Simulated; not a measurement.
# InHg2F4: what a guessed cell relaxes into, part 2 of 2

The task: take a trial cell of InHg2F4 to zero force and stress.

DFT PBE+D3(BJ), scalar-relativistic, plane waves, PAW.

## Step 4: Relaxation on the finer mesh

The end of the coarse run is made exact in the group found at a tolerance of 0.06 Å and reduced to its primitive cell.

The input, input.yaml:

```yaml
crystal:
  lattice:
    - [3.3656715197, 0.0, 0.0]
    - [0.0, 3.3656715197, 0.0]
    - [0.0, 0.0, 13.810959328]
  atoms:
    - { symbol: In, position: [0.5, 0.5, 0.0] }
    - { symbol: Hg, position: [0.0, 0.0, 0.7290313065] }
    - { symbol: Hg, position: [0.0, 0.0, 0.2709686935] }
    - { symbol: F, position: [0.0, 0.0, 0.8869277772] }
    - { symbol: F, position: [0.0, 0.0, 0.5847072175] }
    - { symbol: F, position: [0.0, 0.0, 0.4152927825] }
    - { symbol: F, position: [0.0, 0.0, 0.1130722228] }
basis:
  ecutwfc: 420
kpoints:
  mp_grid: { grid: [12, 12, 4] }
hamiltonian:
  xc: pbe
  dispersion: d3bj
scf:
  occupations: { method: gaussian, width: 0.1 }
output:
  forces: true
  stress: true
  eigenvalues: true
  write_density: true
  write_potential: true
  elf: true
  volumetric_format: npy
relax:
  adjacent_minimum: "off"
  f_tol: 0.01
  max_steps: 80
  cell: { stress_tol: 0.05 }
```

Command:

```sh
$ dft run input.yaml --threads 1 --pin off --max-ram 2560MiB --backend cpu --events-out ev --progress --plain --runs-dir out
```

The program printed:

```text
Warning: RAYON_NUM_THREADS=1 ignored (pool sized by the plan → 1); use --threads N
[... 10 set-up lines as earlier in the session ...]
Crystal: 7 atoms, lattice volume = 156.447 Å³
Basis set: ecut = 420 eV, 3055 PW (Γ), exchange–correlation on 48×48×192 points (8 copies of the dense FFT grid, shifted against one another)
Bands: 49, of which v1, the nominal top of the filled ones, is band 41 counted from 1 (40 counted from 0)
[... 1 set-up line as earlier in the session ...]
Space group: P4/mmm (ITA 123), of the structure as read, at distance tolerance 5.4e-5 Å
k-points: 84 of 576
[... 10 set-up lines as earlier in the session ...]
SCF iter   1: F=—  HF=-36454.949973 eV  |F-HF|=—  |Δ(HF+E_count)|=         —  Δρ=8.43e-3  dr2=4.65e-1  ethr=1.77e-3  ⟨swp⟩=7.2  Hψ=15767  notcnv=0  defer=27
preconditioner: auto → LDOS  [metal: Δε(μ)=0.017 eV  Ē_g=12.898 eV  σ=0.100 eV  W_gap=0.10  n_scr=38 (ndim 8)  ℏωp=23.9 eV  f_vac=0.214  D(μ)=2.52/eV (n_scr^D=6)  β→1.0]
SCF iter   2: F=—  HF=-36454.878483 eV  |F-HF|=—  |Δ(HF+E_count)|=   7.15e-2  Δρ=5.93e-3  dr2=5.41e-2  ethr=5.75e-4  ⟨swp⟩=2.1  Hψ=5459  notcnv=0  defer=198
SCF iter   3: F=—  HF=-36454.889651 eV  |F-HF|=—  |Δ(HF+E_count)|=   1.12e-2  Δρ=2.64e-3  dr2=3.04e-2  ethr=6.68e-5  ⟨swp⟩=2.0  Hψ=6359  notcnv=0  defer=198
SCF iter   4: F=—  HF=-36454.887185 eV  |F-HF|=—  |Δ(HF+E_count)|=   2.47e-3  Δρ=1.39e-3  dr2=3.84e-3  ethr=3.75e-5  ⟨swp⟩=2.0  Hψ=5811  notcnv=0  defer=198
SCF iter   5: F=—  HF=-36454.887040 eV  |F-HF|=—  |Δ(HF+E_count)|=   1.45e-4  Δρ=2.90e-4  dr2=1.56e-4  ethr=4.75e-6  ⟨swp⟩=2.0  Hψ=5849  notcnv=0  defer=195
SCF iter   6: F=—  HF=-36454.887071 eV  |F-HF|=—  |Δ(HF+E_count)|=   3.14e-5  Δρ=1.05e-4  dr2=2.32e-5  ethr=1.92e-7  ⟨swp⟩=2.0  Hψ=6596  notcnv=0  defer=192
SCF iter   7: F=—  HF=-36454.887003 eV  |F-HF|=—  |Δ(HF+E_count)|=   6.81e-5  Δρ=6.17e-5  dr2=5.71e-6  ethr=2.86e-8  ⟨swp⟩=2.0  Hψ=6531  notcnv=0  defer=189
SCF iter   8: F=—  HF=-36454.887003 eV  |F-HF|=—  |Δ(HF+E_count)|=   2.89e-7  Δρ=1.29e-5  dr2=3.07e-7  ethr=7.04e-9  ⟨swp⟩=2.3  Hψ=5684  notcnv=0  defer=189
SCF iter   9: F=-36454.887003 eV  HF=-36454.887003 eV  |F-HF|=1.14e-8  |Δ(HF+E_count)|=   1.81e-7  Δρ=3.73e-6  dr2=2.57e-8  ethr=1.23e-10  ⟨swp⟩=15.2  Hψ=30628  notcnv=0
SCF 1 converged in 9 iterations: F = -36454.887003 eV  dr2 = 2.57e-8
relax step   1: F+E_penalty+E_count = -36454.88700346 eV  Δ(F+E_penalty+E_count) = +0.000e0 eV  max|allowed force component| = 2.737e-2 eV/Å  Δτ_max = 0.0000 Å  P = +0.041 GPa  Ω = 156.447 Å³  (9 SCF iters, dr2 threshold 1.00e-7 eV, accepted)
Crystal: 7 atoms, lattice volume = 157.433 Å³
Basis set: ecut = 420 eV, 3071 PW (Γ), exchange–correlation on 48×48×192 points (8 copies of the dense FFT grid, shifted against one another)
Initial density: handed on by an earlier stage of this run
Initial wavefunctions: those handed on with the density
iter 1 solved again at ethr=9.49e-6 eV; its pass at ethr=3.10e-3 eV (dr2=7.69e-3 eV) is discarded
SCF iter   1: F=—  HF=-36454.886701 eV  |F-HF|=—  |Δ(HF+E_count)|=         —  Δρ=1.67e-3  dr2=7.90e-3  ethr=9.49e-6  ⟨swp⟩=2.5  Hψ=17287  notcnv=0
preconditioner: auto → LDOS  [metal: Δε(μ)=0.014 eV  Ē_g=12.958 eV  σ=0.100 eV  W_gap=0.08  n_scr=38 (ndim 8)  ℏωp=23.9 eV  f_vac=0.216  D(μ)=2.38/eV (n_scr^D=6)  β→1.0]
SCF iter   2: F=—  HF=-36454.885037 eV  |F-HF|=—  |Δ(HF+E_count)|=   1.66e-3  Δρ=8.73e-4  dr2=8.63e-4  ethr=9.49e-6  ⟨swp⟩=2.0  Hψ=5129  notcnv=0
SCF iter   3: F=—  HF=-36454.885596 eV  |F-HF|=—  |Δ(HF+E_count)|=   5.59e-4  Δρ=7.78e-4  dr2=8.70e-4  ethr=1.07e-6  ⟨swp⟩=2.0  Hψ=6745  notcnv=0
SCF iter   4: F=—  HF=-36454.885434 eV  |F-HF|=—  |Δ(HF+E_count)|=   1.62e-4  Δρ=1.32e-4  dr2=4.53e-5  ethr=1.07e-6  ⟨swp⟩=2.1  Hψ=6577  notcnv=0
SCF iter   5: F=—  HF=-36454.885434 eV  |F-HF|=—  |Δ(HF+E_count)|=   8.94e-7  Δρ=5.44e-5  dr2=3.82e-6  ethr=5.59e-8  ⟨swp⟩=2.0  Hψ=6636  notcnv=0
SCF iter   6: F=—  HF=-36454.885435 eV  |F-HF|=—  |Δ(HF+E_count)|=   1.89e-6  Δρ=2.00e-5  dr2=6.87e-7  ethr=4.72e-9  ⟨swp⟩=2.0  Hψ=6040  notcnv=0
SCF iter   7: F=—  HF=-36454.885436 eV  |F-HF|=—  |Δ(HF+E_count)|=   1.81e-7  Δρ=7.79e-6  dr2=1.10e-7  ethr=8.49e-10  ⟨swp⟩=2.1  Hψ=5831  notcnv=0
SCF iter   8: F=-36454.885436 eV  HF=-36454.885436 eV  |F-HF|=4.87e-9  |Δ(HF+E_count)|=   2.58e-8  Δρ=2.43e-6  dr2=1.38e-8  ethr=5.78e-11  ⟨swp⟩=9.0  Hψ=25248  notcnv=0
SCF 2 converged in 8 iterations: F = -36454.885436 eV  dr2 = 1.38e-8
relax step   2: F+E_penalty+E_count = -36454.88543562 eV  Δ(F+E_penalty+E_count) = +1.568e-3 eV  max|allowed force component| = 4.310e-3 eV/Å  Δτ_max = 0.0039 Å  P = -0.037 GPa  Ω = 157.433 Å³  energy of the carried Pulay correction = -2.146e-3 eV  (8 SCF iters, dr2 threshold 4.68e-8 eV, accepted)
Crystal: 7 atoms, lattice volume = 157.450 Å³
iter 1 solved again at ethr=6.07e-7 eV; its pass at ethr=3.10e-3 eV (dr2=4.91e-4 eV) is discarded
SCF iter   1: F=—  HF=-36454.885590 eV  |F-HF|=—  |Δ(HF+E_count)|=         —  Δρ=8.42e-4  dr2=5.87e-4  ethr=6.07e-7  ⟨swp⟩=2.1  Hψ=17068  notcnv=0
preconditioner: auto → LDOS  [metal: Δε(μ)=0.005 eV  Ē_g=12.950 eV  σ=0.100 eV  W_gap=0.03  n_scr=38 (ndim 8)  ℏωp=23.9 eV  f_vac=0.216  D(μ)=2.39/eV (n_scr^D=6)  β→1.0]
SCF iter   2: F=—  HF=-36454.885598 eV  |F-HF|=—  |Δ(HF+E_count)|=   7.84e-6  Δρ=5.54e-4  dr2=4.96e-4  ethr=6.07e-7  ⟨swp⟩=2.0  Hψ=7370  notcnv=0
SCF iter   3: F=—  HF=-36454.885440 eV  |F-HF|=—  |Δ(HF+E_count)|=   1.58e-4  Δρ=1.03e-4  dr2=1.00e-5  ethr=6.07e-7  ⟨swp⟩=2.0  Hψ=6066  notcnv=0
SCF iter   4: F=—  HF=-36454.885435 eV  |F-HF|=—  |Δ(HF+E_count)|=   4.92e-6  Δρ=2.55e-5  dr2=1.33e-6  ethr=1.24e-8  ⟨swp⟩=2.0  Hψ=7381  notcnv=0
SCF iter   5: F=—  HF=-36454.885435 eV  |F-HF|=—  |Δ(HF+E_count)|=   7.90e-8  Δρ=8.58e-6  dr2=2.14e-7  ethr=1.64e-9  ⟨swp⟩=2.1  Hψ=5187  notcnv=0
SCF iter   6: F=-36454.885435 eV  HF=-36454.885435 eV  |F-HF|=1.82e-8  |Δ(HF+E_count)|=   3.69e-9  Δρ=3.96e-6  dr2=2.44e-8  ethr=3.95e-11  ⟨swp⟩=7.3  Hψ=27751  notcnv=0
SCF 3 converged in 6 iterations: F = -36454.885435 eV  dr2 = 2.44e-8
relax step   3: F+E_penalty+E_count = -36454.88543498 eV  Δ(F+E_penalty+E_count) = +6.404e-7 eV  max|allowed force component| = 4.367e-3 eV/Å  Δτ_max = 0.0053 Å  P = +0.011 GPa  Ω = 157.450 Å³  energy of the carried Pulay correction = -2.184e-3 eV  (6 SCF iters, dr2 threshold 3.20e-8 eV, accepted)
[... 11 lines left out ...]
relax step   4: F+E_penalty+E_count = -36454.88818421 eV  Δ(F+E_penalty+E_count) = -2.749e-3 eV  max|allowed force component| = 4.425e-3 eV/Å  Δτ_max = 0.0000 Å  P = +0.043 GPa  Ω = 157.450 Å³  stress off target by 7.93e-2 GPa  SCF on the basis re-selected at this cell (its energy is not comparable with the rows above)  (7 SCF iters)
[... 15 lines left out ...]
relax step   5: F+E_penalty+E_count = -36454.88684345 eV  Δ(F+E_penalty+E_count) = +1.341e-3 eV  max|allowed force component| = 1.079e-3 eV/Å  Δτ_max = 0.0025 Å  P = +0.001 GPa  Ω = 158.076 Å³  energy of the carried Pulay correction = -1.549e-3 eV  (8 SCF iters, dr2 threshold 1.57e-8 eV, accepted)
iter 1 solved again at ethr=2.57e-7 eV; its pass at ethr=3.10e-3 eV (dr2=2.08e-4 eV) is discarded
SCF iter   1: F=—  HF=-36454.887622 eV  |F-HF|=—  |Δ(HF+E_count)|=         —  Δρ=1.07e-4  dr2=6.75e-7  ethr=2.57e-7  ⟨swp⟩=3.4  Hψ=26930  notcnv=0
preconditioner: auto → LDOS  [metal: Δε(μ)=0.019 eV  Ē_g=12.933 eV  σ=0.100 eV  W_gap=0.11  n_scr=38 (ndim 8)  ℏωp=23.8 eV  f_vac=0.217  D(μ)=2.39/eV (n_scr^D=6)  β→1.0]
SCF iter   2: F=—  HF=-36454.888344 eV  |F-HF|=—  |Δ(HF+E_count)|=   7.22e-4  Δρ=1.55e-5  dr2=1.66e-7  ethr=8.33e-10  ⟨swp⟩=3.0  Hψ=9316  notcnv=0
SCF iter   3: F=—  HF=-36454.888343 eV  |F-HF|=—  |Δ(HF+E_count)|=   2.15e-7  Δρ=5.51e-6  dr2=2.63e-8  ethr=2.05e-10  ⟨swp⟩=2.0  Hψ=6847  notcnv=0
SCF iter   4: F=—  HF=-36454.888344 eV  |F-HF|=—  |Δ(HF+E_count)|=   2.09e-7  Δρ=1.52e-6  dr2=2.41e-9  ethr=3.25e-11  ⟨swp⟩=2.0  Hψ=6849  notcnv=0
SCF iter   5: F=—  HF=-36454.888344 eV  |F-HF|=—  |Δ(HF+E_count)|=   7.17e-9  Δρ=6.18e-7  dr2=3.56e-10  ethr=2.98e-12  ⟨swp⟩=2.0  Hψ=6663  notcnv=0
SCF iter   6: F=-36454.888344 eV  HF=-36454.888344 eV  |F-HF|=7.28e-12  |Δ(HF+E_count)|=   1.40e-9  Δρ=1.13e-7  dr2=5.35e-11  ethr=1.00e-12  ⟨swp⟩=7.6  Hψ=21273  notcnv=0
SCF 6 converged in 6 iterations: F = -36454.888344 eV  dr2 = 5.35e-11
relax step   6: F+E_penalty+E_count = -36454.88834364 eV  Δ(F+E_penalty+E_count) = -1.500e-3 eV  max|allowed force component| = 1.132e-3 eV/Å  Δτ_max = 0.0000 Å  P = +0.020 GPa  Ω = 158.076 Å³  stress off target by 2.63e-2 GPa  SCF on the basis re-selected at this cell (its energy is not comparable with the rows above)  (6 SCF iters)
basis re-selected at this cell: Δ(F+E_penalty+E_count) = -1.500e-3 eV, ΔP = +0.019 GPa vs the last step (what re-selecting the basis moved, of the pressure what is left beyond the Pulay correction that the steps carried, after the strain that the cell walked since its last selection, with what the two solves' SCF thresholds leave and, on support functions, any second-order correction that the steps lacked; it is no measure of the basis error at this ecutwfc). This SCF's stress stands 2.63e-2 GPa from its target on what of the cell is left free (relax.cell.stress_tol is 5.00e-2 GPa) and its largest allowed force component is 1.13e-3 eV/Å (relax.f_tol is 1.00e-2 eV/Å): within both
SCF converged after 6 iterations
Free energy (F): -36454.888344 eV
Harris-Foulkes:  -36454.888344 eV  (|F-HF|=7.28e-12)
Internal energy: -36454.876384 eV  (E = F + TS)
E sigma→0 (E₀):  -36454.882364 eV
Entropy (-TS):   -0.011960 eV (-1.709 meV/atom)
Fermi energy:    5.062590 eV
--- Per-component energies (eV) ---
  E_band       = -1380.680593
  E_kinetic    = 2261.405767
  E_local      = -11436.558243  (includes V_loc(G=0)·N_el)
  E_nonlocal   = 806.849304
  E_hartree    = 4725.819174
  E_xc         = -971.426587
  E_vxc        = -1026.713346  (∫ρ·V_xc dr)
  E_paw        = -24837.454791  (= ΣΔE_a)
  E_vpaw       = -1437.312198  (= ΣTr[D̂ρ^β])
  E_aug_tail   = 0.009733  (compensation charges beyond the density's cutoff)
  E_ewald      = -7002.580975
  E_disp       = -0.939767  (pairwise vdW)
  E_smearing   = -0.011960  (= −TS)
  E_closure    = 0.000000  (closes the sum)
  Σ components = -36454.888344   (vs F -36454.888344, Δ=0.00e0)
--- Forces (eV/Å), atoms counted from 1 ---
  atom   1  In     0.00000000     0.00000000     0.00000000
  atom   2  Hg     0.00000000     0.00000000     0.00113231
  atom   3  Hg     0.00000000     0.00000000    -0.00113231
  atom   4  F     -0.00000000     0.00000000    -0.00036039
  atom   5  F      0.00000000     0.00000000    -0.00060051
  atom   6  F      0.00000000     0.00000000     0.00060051
  atom   7  F      0.00000000     0.00000000     0.00036039
  max |Σ_I F_I| component: 1.26e-29 eV/Å
--- Stress (GPa, compression-positive) ---
        0.026324       0.000000       0.000000
        0.000000       0.026324       0.000000
        0.000000       0.000000       0.006199
  P = ⅓ Tr σ = 0.0196 GPa (0.196 kbar)
--- Band table (eV; the first three rows and the last of 84) ---
  k-point 0: bands = ["-109.9635", "-109.9635", "-58.4578", "-58.4578", "-58.4074", "-58.4074", "-58.4074", "-58.4074", "-18.3558", "-18.2856", "-17.0853", "-16.7969", "-9.3540", "-9.2196", "-9.0760", "-9.0760", "-9.0346", "-3.2162", "-2.8053", "-2.3771", "-2.3771", "-1.8481", "-1.8481", "-1.8370", "-1.8370", "-1.7125", "-1.4459", "-1.4459", "-1.2898", "-0.8579", "0.6925", "0.6925", "0.7219", "0.8619", "0.8619", "1.1263", "2.5905", "2.5905", "2.8528", "2.8528", "4.8522", "4.8639", "7.3139", "9.8949", "11.4119", "13.0198", "13.0198", "13.4013", "14.4905"]
  k-point 1: bands = ["-109.9635", "-109.9635", "-58.4578", "-58.4578", "-58.4074", "-58.4074", "-58.4074", "-58.4074", "-18.3555", "-18.2859", "-17.0851", "-16.7971", "-9.3540", "-9.2196", "-9.0760", "-9.0760", "-9.0345", "-3.1680", "-2.8789", "-2.3771", "-2.3771", "-1.8465", "-1.8465", "-1.8387", "-1.8387", "-1.7080", "-1.4459", "-1.4458", "-1.3269", "-0.6786", "0.3711", "0.6944", "0.6944", "0.8600", "0.8600", "1.3871", "2.5918", "2.5918", "2.8520", "2.8520", "4.5014", "5.2319", "7.2317", "10.0543", "11.1584", "13.0198", "13.0198", "13.7542", "14.4931"]
  k-point 2: bands = ["-109.9635", "-109.9635", "-58.4578", "-58.4578", "-58.4074", "-58.4074", "-58.4074", "-58.4074", "-18.3553", "-18.2862", "-17.0850", "-16.7972", "-9.3540", "-9.2196", "-9.0760", "-9.0760", "-9.0345", "-3.0616", "-3.0095", "-2.3771", "-2.3771", "-1.8427", "-1.8427", "-1.8425", "-1.8425", "-1.7039", "-1.4459", "-1.4458", "-1.3515", "-0.4183", "0.0296", "0.6961", "0.6961", "0.8580", "0.8580", "1.5458", "2.5930", "2.5930", "2.8509", "2.8509", "4.3489", "5.4050", "7.1459", "10.2957", "10.8451", "13.0198", "13.0198", "14.3633", "14.4982"]
  k-point 83: bands = ["-109.9633", "-109.9633", "-58.4566", "-58.4566", "-58.4155", "-58.4155", "-58.4155", "-58.4155", "-18.2467", "-18.1882", "-17.0042", "-16.7260", "-9.2118", "-9.1694", "-9.1694", "-9.0616", "-8.9564", "-2.8518", "-2.6884", "-2.2144", "-2.2144", "-2.1997", "-2.1997", "-2.1662", "-2.1662", "-1.1597", "-1.1597", "-0.0695", "-0.0695", "0.1421", "0.1484", "0.3652", "0.3652", "1.6313", "2.1487", "2.1487", "2.3329", "2.4643", "2.4643", "3.9311", "7.5328", "7.5328", "7.6661", "7.7884", "8.2070", "8.2070", "8.2485", "8.2485", "9.1542"]
--- Relaxed structure (4 steps of the walk, 4 accepted, 2 SCFs on fresh bases) ---
  F+E_penalty+E_count = -36454.88834364 eV   max|allowed force component| = 1.132e-3 eV/Å   (the final SCF, on the basis selected at the relaxed cell)
  cell:  # Å, volume = 158.0760 Å³
    - [3.3896547813461053, -6.014872840950552e-35, 0.0]
    - [-6.014872840950552e-35, 3.3896547813461053, 0.0]
    - [0.0, 0.0, 13.757988599047742]
  atoms:
    - { symbol: In, position: [0.5, 0.5, 1.3457662509520904e-20] }
    - { symbol: Hg, position: [-1.60300349667706e-35, 5.636058110826714e-36, 0.7293909116921088] }
    - { symbol: Hg, position: [-1.737119327076336e-35, -1.5726677731343667e-36, 0.2706090883078914] }
    - { symbol: F, position: [-2.497109032672233e-35, -2.0197205411319533e-36, 0.8877763098516452] }
    - { symbol: F, position: [-1.133598090279594e-35, 7.74359258852962e-37, 0.5846466149280973] }
    - { symbol: F, position: [-7.759558758815248e-36, 4.909597362830636e-36, 0.4153533850719025] }
    - { symbol: F, position: [-2.2512300102735606e-35, 1.4449384108493418e-36, 0.1122236901483549] }
```

Wall time 8.1 min (1 thread of Intel Xeon at 2.50GHz (Skylake/Cascade Lake), shared host); peak memory 0.75 GiB.

Step by step:

| step | E - E(step 1) (eV/cell) | largest force component (eV/Å) | pressure (GPa) | volume (Å³) |
| --- | --- | --- | --- | --- |
| 1 | 0.0000 | 0.0274 | 0.04 | 156.45 |
| 2 | 0.0016 | 0.0043 | -0.04 | 157.43 |
| 3 | 0.0016 | 0.0044 | 0.01 | 157.45 |
| 4 | -0.0012 | 0.0044 | 0.04 | 157.45 |
| 5 | 0.0002 | 0.0011 | 0.00 | 158.08 |
| 6 | -0.0013 | 0.0011 | 0.02 | 158.08 |

Step 1 is the start. Steps 4, 6 each repeat the geometry before them on a plane-wave basis chosen anew, so the energy can jump there without any move. The walk judges its steps with a correction for the finite basis (Pulay term) that this column leaves out, so accepted steps can climb here and lower ones be refused.

|  | before | after | change |
| --- | --- | --- | --- |
| a (Å) | 3.366 | 3.390 | +0.7 % |
| b (Å) | 3.366 | 3.390 | +0.7 % |
| c (Å) | 13.811 | 13.758 | -0.4 % |
| volume (Å³/atom) | 22.35 | 22.58 | +1.0 % |
| shortest distance (Å) | 1.993 | 1.991 | -0.1 % |
| space group (0.01 Å) | P4/mmm | P4/mmm | same |

Forces and stress were held to the start's 16 operations: a distortion of lower symmetry was not tested.

Density in a lattice plane of the grid's cell (edges 3.39 and 13.76 Å, at 0.000 of the third edge), which holds Hg and F.

Ten even steps from '0' (0.01 e/Å³) to '9' (13.32 e/Å³):
```
000000
810001
200000
000000
930003
730003
000000
710001
200000
000000
200000
710001
000000
730003
930003
000000
200000
810001
000000
000000
```
Columns run along the first of these edges and rows up along the second, over one cell in 6 and 20 even steps from the bottom left corner. Atoms in the plane (fractional): Hg at (1.00, 0.73), Hg at (1.00, 0.27), F at (1.00, 0.89), F at (1.00, 0.58), F at (1.00, 0.42), F at (1.00, 0.11).

ELF in the same plane.

Values, 12 rows by 6 columns:
```
0.74 0.78 0.18 0.03 0.18 0.78
0.56 0.37 0.08 0.02 0.08 0.37
0.67 0.51 0.32 0.10 0.32 0.51
0.29 0.23 0.15 0.04 0.15 0.23
0.47 0.83 0.40 0.01 0.40 0.83
0.06 0.03 0.01 0.00 0.01 0.03
0.47 0.83 0.40 0.01 0.40 0.83
0.29 0.23 0.15 0.04 0.15 0.23
0.67 0.51 0.32 0.10 0.32 0.51
0.56 0.37 0.08 0.02 0.08 0.37
0.74 0.78 0.18 0.03 0.18 0.78
0.02 0.03 0.09 0.14 0.09 0.03
```
Columns run along the first of these edges and rows up along the second, over one cell in 6 and 12 even steps from the bottom left corner. Atoms in the plane (fractional): Hg at (1.00, 0.73), Hg at (1.00, 0.27), F at (1.00, 0.89), F at (1.00, 0.58), F at (1.00, 0.42), F at (1.00, 0.11).

Both are smooth fields of the valence electrons: close to the nuclei they are not physical.

The highest ELF values outside the cores: 0.84 beside F, off the lines to its neighbours, 0.6 Å from F; 0.83 in the shell around F, 0.6 Å from F.

## Step 5: Changing settings: mp_grid.grid [10, 10, 3], occupations.method tetrahedron, width left out

The input, input.yaml:

```yaml
crystal:
  lattice:
    - [3.3896547813, 0.0, 0.0]
    - [0.0, 3.3896547813, 0.0]
    - [0.0, 0.0, 13.757988599]
  atoms:
    - { symbol: In, position: [0.5, 0.5, 0.0] }
    - { symbol: Hg, position: [0.0, 0.0, 0.7293909117] }
    - { symbol: Hg, position: [0.0, 0.0, 0.2706090883] }
    - { symbol: F, position: [0.0, 0.0, 0.8877763099] }
    - { symbol: F, position: [0.0, 0.0, 0.5846466149] }
    - { symbol: F, position: [0.0, 0.0, 0.4153533851] }
    - { symbol: F, position: [0.0, 0.0, 0.1122236901] }
basis:
  ecutwfc: 420
kpoints:
  mp_grid: { grid: [10, 10, 3] }
hamiltonian:
  xc: pbe
  dispersion: d3bj
scf:
  occupations: { method: tetrahedron }
output:
  forces: true
  eigenvalues: true
  stress: true
```

Command:

```sh
$ dft run input.yaml --threads 1 --pin off --max-ram 2560MiB --backend cpu --events-out ev --progress --plain --runs-dir out
```

The program printed, shortened:

```text
Warning: output.forces, output.stress, relax.cell or npt_langevin: where a Kohn–Sham band that disperses or a degenerate level is filled in part under the method tetrahedron, the forces or the stress that this run publishes need not agree with its energy (scf.occupations.method in the [...]
Warning: RAYON_NUM_THREADS=1 ignored (pool sized by the plan → 1); use --threads N
[...]
[... 3 set-up lines as earlier in the session ...]
[...]
  atom   1  In     0.00000000     0.00000000     0.00000000
  atom   2  Hg     0.00000000     0.00000000     0.00085193
  atom   3  Hg     0.00000000     0.00000000    -0.00085193
  atom   4  F      0.00000000     0.00000000     0.00813231
  atom   5  F      0.00000000     0.00000000    -0.02646273
  atom   6  F      0.00000000     0.00000000     0.02646273
  atom   7  F      0.00000000     0.00000000    -0.00813231
[...]
--- Stress (GPa, compression-positive) ---
        0.023604       0.000000       0.000000
        0.000000       0.023604       0.000000
        0.000000       0.000000       0.025284
  P = ⅓ Tr σ = 0.0242 GPa (0.242 kbar)
--- Band table (eV; the first three rows and the last of 42) ---
[...]
```

It took 34 s on 1 thread of Intel Xeon at 2.50GHz (Skylake/Cascade Lake), shared host; peak memory 0.55 GiB.

```tsv
run	ending	energy change	pressure (GPa)	gap (eV)	force (eV/Å)	cycles	time
step 4	converged	0	0.0	0.00	0.00	-	8.1 min
variant	converged	0.0 meV/atom (σ→0)	0.0	0.00	0.03	9	34 s
```

Changing the k-point mesh and smearing moves the energy by 0.0 meV/atom (σ→0 values), and the largest force goes from 0.00 to 0.03 eV/Å. More than one kind of setting changed, and this run alone doesn't tell their shares apart.

## Step 6: Summary of results

What follows sums up all 2 parts. Changes of volume or cell count from the first structure of part 1.

```
                                                              quantity                                                                       value
                                symmetry at the end (tolerance 0.05 Å)                                                space group P4/mmm (No. 123)
                                                     conventional cell  a = 3.390 Å, b = 3.390 Å, c = 13.758 Å, α = 90.00°, β = 90.00°, γ = 90.00°
                                                                volume                                                               22.58 Å³/atom
energy over the elements (uncorrected; H, N, O, F and Cl as molecules)                                                               -0.95 eV/atom
                                                       gap on the mesh                                                                none (metal)
```

**Reading.** The space group P4/mmm (No. 123) is kept, and the volume per atom grows by 53.4 % from the first guess. It lies below the elements, which doesn't yet make it stable: competing phases were not computed in this session. No finished test with a distortion of lower symmetry is shown, so the end may be a saddle point. Spin-orbit coupling is left out for Hg. Near these geometries the D3 coefficients change with coordination, as the log warns; steps in energy, slope or pressure can stem from that. Spin polarisation is off in the runs that give these values; a magnetic solution could lie lower.
